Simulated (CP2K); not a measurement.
**C2H5OSi (SMILES [H]/[C]=C\[SiH2]O): PM6**

Aim: the energy change on altering one bond length of C2H5OSi at PM6, from 2 runs. 

The calculation is run with CP2K 2026.2.

2 further runs of the same task are left out: 2 set aside as unsound or not needed.

### 1 The structure to begin with

C2H5OSi: 9 atoms, total charge 0, spin state doublet. As SMILES, `[H]/[C]=C\[SiH2]O`. The coordinates come from a GFN2-xTB relaxation.

Bond lengths: C1–C2 1.288 Å, C2–Si3 1.927 Å, Si3–O4 1.623 Å, C1–H5 1.069 Å, C2–H6 1.082 Å, Si3–H7 1.454 Å, Si3–H8 1.465 Å, O4–H9 0.954 Å. Some angles: C1–C2–Si3 125.4°, C2–Si3–O4 110.9°, C1–C2–H6 121.0°, Si3–C2–H6 113.6°, C2–C1–H5 135.3°, C2–Si3–H7 111.3°, C2–Si3–H8 106.8°, O4–Si3–H7 102.3°, O4–Si3–H8 111.0°, Si3–O4–H9 122.3°.

### 2 The energy at PM6

molecule.pdb reads:

```
HETATM    1 C    MOL A   1      -0.126   1.711  -0.819  1.00  0.00           C
HETATM    2 C    MOL A   1       0.654   0.691  -0.714  1.00  0.00           C
HETATM    3 Si   MOL A   1       0.333  -0.852   0.395  1.00  0.00          SI
HETATM    4 O    MOL A   1      -1.121  -0.758   1.111  1.00  0.00           O
HETATM    5 H    MOL A   1      -1.062   2.000  -0.390  1.00  0.00           H
HETATM    6 H    MOL A   1       1.582   0.640  -1.268  1.00  0.00           H
HETATM    7 H    MOL A   1       1.238  -0.883   1.533  1.00  0.00           H
HETATM    8 H    MOL A   1       0.414  -2.025  -0.479  1.00  0.00           H
HETATM    9 H    MOL A   1      -1.911  -0.524   0.631  1.00  0.00           H
END
```

mol.inp reads:

```
&GLOBAL
   PROJECT_NAME mol
   RUN_TYPE ENERGY
   PRINT_LEVEL MEDIUM
&END

&FORCE_EVAL
   METHOD QS
   &DFT
      CHARGE 0
      MULTIPLICITY 2
      LSD T
      &QS
         METHOD PM6
         EPS_DEFAULT 1.0E-10
         &SE
            &COULOMB
               CUTOFF [angstrom] 50
               RC_RANGE [angstrom] 0
            &END
            &EXCHANGE
               CUTOFF [angstrom] 50
               RC_RANGE [angstrom] 0
            &END
         &END
      &END
      &POISSON
         PERIODIC NONE
         POISSON_SOLVER ANALYTIC
      &END
      &SCF
         SCF_GUESS ATOMIC
         EPS_SCF 1.0E-07
         MAX_SCF 80
         &DIAGONALIZATION
            ALGORITHM STANDARD
         &END
         &MIXING
            METHOD DIRECT_P_MIXING
            ALPHA 0.4
         &END
      &END
      &PRINT
         &MOMENTS
            PERIODIC F
            REFERENCE COM
            MAX_MOMENT 1
         &END
         &MO ON
            ENERGIES T
            OCCUPATION_NUMBERS T
            NDIGITS 6
            &EACH
               QS_SCF 0
            &END
            ADD_LAST NUMERIC
         &END
         &HIRSHFELD OFF
         &END
      &END
   &END
   &SUBSYS
      &CELL
         ABC [angstrom] 11.5 12 10.8
         PERIODIC NONE
      &END
      &TOPOLOGY
         COORD_FILE_NAME molecule.pdb
         COORD_FILE_FORMAT PDB
         CONN_FILE_FORMAT OFF
         &CENTER_COORDINATES
         &END
      &END
   &END
&END
```

Run with:

```
OMP_NUM_THREADS=1 cp2k.psmp mol.inp > mol.out
```

Log:

```text
CP2K| version string:                                       CP2K version 2026.2
[...]
 GLOBAL| Method name                                                        CP2K
[...]
 GLOBAL| Run type                                                         ENERGY
[...]
                             - Atoms:                                          9
[...]
                             - Spherical basis functions:                     26
[...]
 Number of electrons:                                                         12
[...]
     1 P_Mix/Diag. 0.40E+00    0.0     0.41890394       -19.0100529784 -1.90E+01
[...]
    29 DIIS/Diag.  0.46E-07    0.0     0.00000004       -24.8548954404 -1.81E-13
  *** SCF run converged in    29 steps ***
  Core-core repulsion energy [eV]:                           1218.42329492058275
  Core Hamiltonian energy [eV]:                             -1104.40288672356701
  Two-electron integral energy [eV]:                        -1580.71301748247788
  Electronic energy [eV]:                                   -1894.75939546480595
  Total energy [eV]:                                         -676.33610054422331
  Atomic reference energy [eV]:                               675.59415713891337
  Heat of formation [kcal/mol]:                               -17.10962274230390
[...]
 SE_DIPOLE| Moment [Debye]          1.07452201       0.36625051       0.68797642
 SE_DIPOLE| Derivative [a.u.]       0.00000000       0.00000000       0.00000000
 ENERGY| Total FORCE_EVAL ( QS ) energy [hartree]            -24.854895440434106
[...]
```

Wall time 0.95 s (1 thread of Intel Xeon 6975P-C (Granite Rapids), shared host); peak memory 0.19 GiB.

### 3 The distorted shape

molecule.pdb reads:

```
HETATM    1 C    MOL A   1      -0.155   2.121  -0.513  1.00  0.00           C
HETATM    2 C    MOL A   1       0.626   1.102  -0.408  1.00  0.00           C
HETATM    3 Si   MOL A   1       0.305  -0.441   0.701  1.00  0.00          SI
HETATM    4 O    MOL A   1      -1.150  -0.348   1.417  1.00  0.00           O
HETATM    5 H    MOL A   1      -1.090   2.411  -0.084  1.00  0.00           H
HETATM    6 H    MOL A   1       1.554   1.050  -0.962  1.00  0.00           H
HETATM    7 H    MOL A   1       1.209  -0.473   1.839  1.00  0.00           H
HETATM    8 H    MOL A   1       0.414  -2.025  -0.479  1.00  0.00           H
HETATM    9 H    MOL A   1      -1.939  -0.113   0.937  1.00  0.00           H
END
```

molecule.inp reads:

```
&GLOBAL
   PROJECT_NAME molecule
   RUN_TYPE ENERGY
   PRINT_LEVEL MEDIUM
&END

&FORCE_EVAL
   METHOD QUICKSTEP
   &DFT
      MULTIPLICITY 2
      UKS T
      &QS
         METHOD PM6
         EPS_DEFAULT 1.0E-10
         &SE
            &COULOMB
               CUTOFF [angstrom] 50
               RC_RANGE [angstrom] 0
            &END
            &EXCHANGE
               CUTOFF [angstrom] 50
               RC_RANGE [angstrom] 0
            &END
         &END
      &END
      &POISSON
         PERIODIC NONE
         POISSON_SOLVER ANALYTIC
      &END
      &SCF
         SCF_GUESS ATOMIC
         EPS_SCF 1.0E-07
         MAX_SCF 80
         &DIAGONALIZATION
            ALGORITHM STANDARD
         &END
         &MIXING
            METHOD DIRECT_P_MIXING
            ALPHA 0.4
         &END
      &END
      &PRINT
         &MOMENTS
            PERIODIC F
            REFERENCE COM
            MAX_MOMENT 1
         &END
         &MO ON
            ENERGIES T
            OCCUPATION_NUMBERS T
            NDIGITS 6
            &EACH
               QS_SCF 0
            &END
            ADD_LAST NUMERIC
         &END
         &HIRSHFELD OFF
         &END
      &END
   &END
   &SUBSYS
      &CELL
         ABC 11.5 12.4 10.8
         PERIODIC NONE
      &END
      &TOPOLOGY
         COORD_FILE_NAME molecule.pdb
         COORD_FILE_FORMAT PDB
         CONN_FILE_FORMAT OFF
         &CENTER_COORDINATES
         &END
      &END
   &END
&END
```

Run with:

```
OMP_NUM_THREADS=1 cp2k.psmp -i molecule.inp > molecule.out 2>&1
```

Log:

```text
CP2K| version string:                                       CP2K version 2026.2
[...]
 GLOBAL| Method name                                                        CP2K
[...]
 GLOBAL| Run type                                                         ENERGY
[...]
                             - Atoms:                                          9
[...]
                             - Spherical basis functions:                     26
[...]
 Number of electrons:                                                         12
[...]
     1 P_Mix/Diag. 0.40E+00    0.0     0.41887440       -19.0920296013 -1.91E+01
[...]
    37 DIIS/Diag.  0.93E-07    0.0     0.00000010       -24.7978218902 -1.71E-13
  *** SCF run converged in    37 steps ***
  Core-core repulsion energy [eV]:                           1203.89434179627096
  Core Hamiltonian energy [eV]:                             -1101.43286995660401
  Two-electron integral energy [eV]:                        -1554.48904420207555
  Electronic energy [eV]:                                   -1878.67739205764178
  Total energy [eV]:                                         -674.78305026137070
  Atomic reference energy [eV]:                               675.59415713891337
  Heat of formation [kcal/mol]:                                18.70457042831534
[...]
 SE_DIPOLE| Moment [Debye]          0.93914536       0.34804359       0.73367685
 SE_DIPOLE| Derivative [a.u.]       0.00000000       0.00000000       0.00000000
 ENERGY| Total FORCE_EVAL ( QS ) energy [hartree]            -24.797821890222934
[...]
```

Wall time 0.99 s (1 thread of Intel Xeon 6975P-C (Granite Rapids), shared host); peak memory 0.18 GiB.

### 4 Summary of results

At PM6:

```
                                                          quantity           value
                                         first shape: total energy    -24.85490 Eh
                                        first shape: dipole moment          1.33 D
                   first shape: HOMO energy (highest over α and β)        -8.80 eV
                                    first shape: heat of formation  -17.1 kcal/mol
                                     distorted shape: total energy    -24.79782 Eh
                                    distorted shape: dipole moment          1.24 D
               distorted shape: HOMO energy (highest over α and β)        -8.79 eV
                                distorted shape: heat of formation   18.7 kcal/mol
energy change with the Si3–H8 bond stretched from 1.465 to 1.978 Å        1.553 eV
```

With the Si3–H8 bond stretched from 1.465 to 1.978 Å the energy rises by 1.55 eV (36 kcal/mol). The first shape isn't relaxed at this level, so the change isn't measured from a minimum.
